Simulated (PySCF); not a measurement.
# LuOCl: relaxation and vibrations of the singlet

The task is one start of a wider search on LuOCl: the singlet, built as bent. It is relaxed, tested by its Hessian and followed downhill if it is a saddle.

Program: PySCF 2.14.0. Level of theory: PBE, basis Lu def2-SVP with ECP28, O def2-SVP, Cl def2-SVP, scalar-relativistic core potentials, no spin–orbit coupling, density fitting. These are calculated values, not measurements.

### Step 1. Starting geometry

3 atoms, charge 0, spin multiplicity 1.

Bond lengths: Lu1–O2 1.880 Å, Lu1–Cl3 2.610 Å. Angles: O2–Lu1–Cl3 110.0°.

Coordinates in bohr (charge 0 multiplicity 1):
```
Lu    0.0000    0.0000    0.0000
O    -2.9102    0.0000    2.0377
Cl    4.0402    0.0000    2.8289
```

### Step 2. The SCF at the typed geometry

One driver script runs all steps and calls PySCF; scf.py shows how it sets up the SCF of each step. The optimiser is the driver's own. After this first run the driver tries any further starts and a stability analysis.

scf.py

```python
from pyscf import gto, scf, dft
mol = gto.M(atom='''
Lu     0.000000     0.000000     0.000000
O     -1.540000     0.000000     1.078300
Cl     2.138000     0.000000     1.497000''',
    basis={'Lu': 'def2-SVP', 'O': 'def2-SVP', 'Cl': 'def2-SVP'},
    ecp={'Lu': 'def2-SVP'},
    charge=0, spin=0)
mf = dft.RKS(mol, xc='PBE')
mf.grids.atom_grid = (50, 194)
aux = {'Lu': 'def2-universal-JKFIT', 'O': 'def2-universal-JKFIT', 'Cl': 'def2-universal-JKFIT'}
mf = mf.density_fit(auxbasis=aux)
mf.conv_tol = 1e-08
mf.diis_space = 10
mf.max_cycle = 60
mf.verbose = 4
# dm0: spherical densities of the free atoms in this basis, scaled to the electron count
mf.kernel(dm0)
```

Run with:

```
OMP_NUM_THREADS=2 python axn.py task.json out
```

Standard output, shortened:

```text
[... the frontier levels of the middle cycles are left out ...]
init E= -1771.6864772824
  HOMO = -0.277614595997809  LUMO = -0.133319702743135  gap/eV = 3.92646
cycle= 1 E= -1770.96718519564  delta_E= 0.719  |g|= 1.99  |ddm|= 2.46
  HOMO = -0.183698463922132  LUMO = -0.154679774974626  gap/eV = 0.78964
cycle= 2 E= -1757.03706269033  delta_E= 13.9  |g|= 7.88  |ddm|= 5.28
  HOMO = -0.14116113631976  LUMO = -0.0842469960956149  gap/eV = 1.54871
cycle= 3 E= -1771.45704924519  delta_E= -14.4  |g|= 0.865  |ddm|= 4.86
cycle= 4 E= -1771.41069972886  delta_E= 0.0463  |g|= 0.693  |ddm|= 1.39
cycle= 5 E= -1771.52330311231  delta_E= -0.113  |g|= 0.419  |ddm|= 0.956
cycle= 6 E= -1771.56027546518  delta_E= -0.037  |g|= 0.108  |ddm|= 0.297
cycle= 7 E= -1771.55361857379  delta_E= 0.00666  |g|= 0.191  |ddm|= 0.141
cycle= 8 E= -1771.5612694978  delta_E= -0.00765  |g|= 0.0178  |ddm|= 0.139
cycle= 9 E= -1771.56129832556  delta_E= -2.88e-05  |g|= 0.00774  |ddm|= 0.00992
cycle= 10 E= -1771.56131150392  delta_E= -1.32e-05  |g|= 0.000792  |ddm|= 0.00598
cycle= 11 E= -1771.56131165182  delta_E= -1.48e-07  |g|= 0.000236  |ddm|= 0.000783
cycle= 12 E= -1771.56131166194  delta_E= -1.01e-08  |g|= 7e-05  |ddm|= 0.000192
cycle= 13 E= -1771.56131166264  delta_E= -6.99e-10  |g|= 1.92e-05  |ddm|= 4.94e-05
  HOMO = -0.202786225423197  LUMO = -0.141246448628993  gap/eV = 1.67458
Extra cycle  E= -1771.56131166092  delta_E= 1.71e-09  |g|= 9.07e-05  |ddm|= 8.65e-05
converged SCF energy = -1771.56131166092
```

This step, with its further starts and checks, needed 40 s of wall time on 2 threads of Intel Xeon 6975P-C (Granite Rapids), shared host.

Energies from each starting density:

```csv
start,energy (Eh)
the minimal-basis guess,-1771.561312
a thermally smeared density,-1771.561312
a smeared PBE density,-1771.561312
```

No lower closed-shell solution turned up from the other starts or in the test of internal stability.

### Step 3. Bent start, singlet: relaxation

The program finds Cs symmetry in the start, which this walk keeps. The walk stops when the largest gradient is under 0.0003 Eh/bohr and the energy has settled too.

scf.py, as its differences from that of step 2:

```diff
@@ -3,3 +3,3 @@
-Lu     0.000000     0.000000     0.000000
-O     -1.540000     0.000000     1.078300
-Cl     2.138000     0.000000     1.497000''',
+Lu    -0.221913     0.000000    -0.308076
+O     -1.761913     0.000000     0.770224
+Cl     1.916087     0.000000     1.188924''',
@@ -17,2 +17 @@
-# dm0: spherical densities of the free atoms in this basis, scaled to the electron count
-mf.kernel(dm0)
+mf.kernel()
```

Steps of the walk:

```
step   energy (Eh)  change (kJ/mol)  largest symmetric gradient (Eh/bohr)
   0  -1771.561312             0.00                               0.05168
   1  -1771.570164           -23.24                               0.01516
   2  -1771.571887           -27.77                               0.01071
   3  -1771.572103           -28.33                               0.00232
   4  -1771.572150           -28.46                               0.00083
   5  -1771.572156           -28.47                               0.00058
   6  -1771.572157           -28.47                               0.00011
```

The walk took 40 s.

End point (Cs, 6 steps, 28.5 kJ/mol gained): Lu–Cl 2.417 Å, Lu–O 1.799 Å; Cl–Lu–O 110.9°.

### Step 4. Is it a minimum? Harmonic modes

The point is checked on the finer grid, and tightened if its gradient asks for it. The Hessian and the dipole derivatives come from central differences of analytic gradients, with steps of 0.02 bohr.

scf.py, as its differences from that of step 3:

```diff
@@ -3,3 +3,3 @@
-Lu    -0.221913     0.000000    -0.308076
-O     -1.761913     0.000000     0.770224
-Cl     1.916087     0.000000     1.188924''',
+Lu    -0.201319     0.000000    -0.287327
+O     -1.689856     0.000000     0.722199
+Cl     1.777550     0.000000     1.102804''',
@@ -10 +10 @@
-mf.grids.atom_grid = (50, 194)
+mf.grids.atom_grid = (75, 302)
@@ -13 +13 @@
-mf.conv_tol = 1e-08
+mf.conv_tol = 1e-10
```

The driver hands on the density of the step before, so the log starts near convergence.

SCF at the final geometry:

```text
init E= -1771.57231318177
  HOMO = -0.19861470128211  LUMO = -0.129414085140526  gap/eV = 1.88304
cycle= 1 E= -1771.57231318176  delta_E= 1.5e-11  |g|= 1.05e-05  |ddm|= 1.08e-05
  HOMO = -0.198615539092815  LUMO = -0.129413310263842  gap/eV = 1.88309
cycle= 2 E= -1771.5723131816  delta_E= 1.61e-10  |g|= 3.8e-05  |ddm|= 2.74e-05
  HOMO = -0.198614315900933  LUMO = -0.129413781424772  gap/eV = 1.88304
cycle= 3 E= -1771.57231318175  delta_E= -1.56e-10  |g|= 6.54e-06  |ddm|= 2.13e-05
  HOMO = -0.198614791079241  LUMO = -0.129413829003372  gap/eV = 1.88305
cycle= 4 E= -1771.57231318177  delta_E= -1.68e-11  |g|= 1.47e-06  |ddm|= 5.77e-06
  HOMO = -0.198614498979073  LUMO = -0.129413949554207  gap/eV = 1.88304
Extra cycle  E= -1771.57231318176  delta_E= 7.28e-12  |g|= 5.41e-06  |ddm|= 5.44e-06
converged SCF energy = -1771.57231318176
```

The whole step took 1.7 min.

Geometry: Cs; Lu–Cl 2.418 Å, Lu–O 1.799 Å; Cl–Lu–O 110.8°.

Modes, for the most abundant isotopes:

```
symmetry  ω (cm⁻¹)  IR (km/mol)
      a'       154         12.7
      a'       328         40.0
      a'       833         92.9
```

No imaginary mode, so this is a minimum.

Properties at this point:

```yaml
Dipole_moment: 6.85 D
Highest_occupied_level: -5.40 eV
Lowest_empty_level: -3.52 eV
Rotational_constants: 0.4496, 0.08823, 0.07375 cm⁻¹
Zero-point_energy: 7.9 kJ/mol
Principal_polarisabilities: 30.7, 45.0, 61.1 bohr³
Principal_traceless_quadrupole_moments_about_the_centre_of_mass: -16.13, 5.44, 10.69 D Å
Entropy_at_298.15_K_and_1_bar: 301.5 J/(mol K)
Heat_capacity_Cp_at_298.15_K: 50.5 J/(mol K)
Enthalpy_at_298.15_K_above_0_K: 12.79 kJ/mol
Rotational_symmetry_number: 1
```

Charges (e) and bond orders:

| atom | Mulliken | Löwdin | polar tensor | Mayer order to Lu1 |
| --- | --- | --- | --- | --- |
| Lu1 | 0.77 | 0.19 | 1.35 | – |
| O2 | -0.45 | -0.20 | -0.80 | 2.31 |
| Cl3 | -0.31 | 0.00 | -0.56 | 1.17 |

Outer orbital energies (eV). occupied: -9.42, -9.41, -7.71, -6.99, -6.95, -5.86, -5.77, -5.40; empty: -3.52, -1.64, -1.57, -0.52.

Mulliken populations on Lu1 (outside its core potential): s 4.31, p 12.36, d 11.53, f 14.03.

### Step 5. Summary of results

```
                            quantity                                        value
                             minimum                                  singlet, Cs
                            geometry  Lu–Cl 2.418 Å, Lu–O 1.799 Å; Cl–Lu–O 110.8°
                  wavenumbers (cm⁻¹)                 154 (a'), 328 (a'), 833 (a')
                       dipole moment                                       6.85 D
highest occupied, lowest empty level                              -5.40, -3.52 eV
          polar-tensor charge of Lu1                                      +1.35 e
                   zero-point energy                                   7.9 kJ/mol
                 entropy at 298.15 K                              301.5 J/(mol K)
```

In words: The molecule stays Cs, as typed, and the end point is a minimum. The strongest infrared band lies at 833 cm⁻¹ (a', stretch). With 6.8 D the molecule is strongly polar. Only this shape and spin were tried, so other structures or states may lie lower. Spin–orbit coupling is left out.

The search up to here took 3.1 min.
